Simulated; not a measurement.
# Pt2Pb: one candidate structure

Where does Pt2Pb go from the start given, CaCl2 type (Pnnm, No. 58)?

Program: an electronic-structure code. Level of theory: DFT PBE, scalar-relativistic, plane waves, PAW. These are calculated values, not measurements.

### Step 1. The starting structure

The structure is orthorhombic, space group Pnnm (No. 58). The conventional cell has a = 5.709 Å, b = 5.883 Å, c = 3.842 Å, α = 90.00°, β = 90.00°, γ = 90.00°. Pt (site symmetry m) is surrounded by 3 Pb at 2.47 to 2.53 Å. Pb (site symmetry 2/m) has 6 Pt at 2.47 to 2.53 Å as nearest neighbours.

Structure file:

```
CELL_PARAMETERS angstrom
5.70881 0.00000 0.00000
0.00000 5.88264 0.00000
0.00000 0.00000 3.84247
ATOMIC_POSITIONS crystal
Pt 0.22500 0.82500 0.50000
Pt 0.72500 0.67500 0.00000
Pt 0.77500 0.17500 0.50000
Pt 0.27500 0.32500 0.00000
Pb 0.50000 0.50000 0.50000
Pb 0.00000 0.00000 0.00000
```

### Step 2. Quick check of gap, pressure and forces

input.yaml

```yaml
crystal:
  lattice:
    - [5.70881262, 0.0, 0.0]
    - [0.0, 5.8826386453, 0.0]
    - [0.0, 0.0, 3.8424700327]
  atoms:
    - { symbol: Pt, position: [0.225, 0.825, 0.5] }
    - { symbol: Pt, position: [0.725, 0.675, 0.0] }
    - { symbol: Pt, position: [0.775, 0.175, 0.5] }
    - { symbol: Pt, position: [0.275, 0.325, 0.0] }
    - { symbol: Pb, position: [0.5, 0.5, 0.5] }
    - { symbol: Pb, position: [0.0, 0.0, 0.0] }
basis:
  ecutwfc: 420
kpoints:
  mp_grid: { grid: [4, 4, 6] }
hamiltonian:
  xc: pbe
scf:
  occupations: { method: gaussian, width: 0.1 }
  lower_state_search: "off"
output:
  forces: true
  stress: true
  eigenvalues: true
```

Command:

```
$ dft run input.yaml --threads 1 --pin off --max-ram 2560MiB --backend cpu --events-out ev --progress --plain --runs-dir out
```

Log, shortened:

```text
Warning: RAYON_NUM_THREADS=1 ignored (pool sized by the plan → 1); use --threads N
[...]
Pseudopotentials: kind: paw
Pseudopotential: Pt, paw, valence charge 18, recommended cutoff 420 eV (normal), Pt.paw
Pseudopotential: Pb, paw, valence charge 14, recommended cutoff 420 eV (normal), Pb.paw
Functional definition: PBE
[...]
Crystal: 6 atoms, lattice volume = 129.041 Å³
Basis set: ecut = 420 eV, 2533 PW (Γ), exchange–correlation on 80×80×54 points (8 copies of the dense FFT grid, shifted against one another)
Bands: 60, of which v1, the nominal top of the filled ones, is band 50 counted from 1 (49 counted from 0)
Symmetry: 8 space group operations
Space group: Pnnm (ITA 58), of the structure as read, at distance tolerance 5.1e-5 Å
[...]
SCF converged after 6 iterations
Free energy (F): -73898.447941 eV
[...]
E sigma→0 (E₀):  -73898.440700 eV
Entropy (-TS):   -0.014482 eV (-2.414 meV/atom)
Fermi energy:    15.091890 eV
[...]
--- Forces (eV/Å), atoms counted from 1 ---
  atom   1  Pt     0.24061127     0.72745960     0.00000000
  atom   2  Pt     0.24061127    -0.72745960     0.00000000
  atom   3  Pt    -0.24061127    -0.72745960     0.00000000
  atom   4  Pt    -0.24061127     0.72745960     0.00000000
  atom   5  Pb     0.00000000     0.00000000     0.00000000
  atom   6  Pb     0.00000000    -0.00000000     0.00000000
[...]
--- Stress (GPa, compression-positive) ---
       19.003151       0.000000       0.000000
        0.000000      22.797958       0.000000
        0.000000       0.000000      26.651054
  P = ⅓ Tr σ = 22.8174 GPa (228.174 kbar)
--- Band table (eV; the first three rows and the last of 36) ---
[...]
```

Wall time 7 s (1 thread of Intel Xeon 6975P-C (Granite Rapids), shared host); peak memory 0.56 GiB.

Read-out: pressure 22.8 GPa, largest force 0.77 eV/Å, gap on this mesh none (metal). With stress or forces this large, a rough relaxation on a coarse mesh goes ahead of the careful one.

(Part 1 of 3 ends here.)
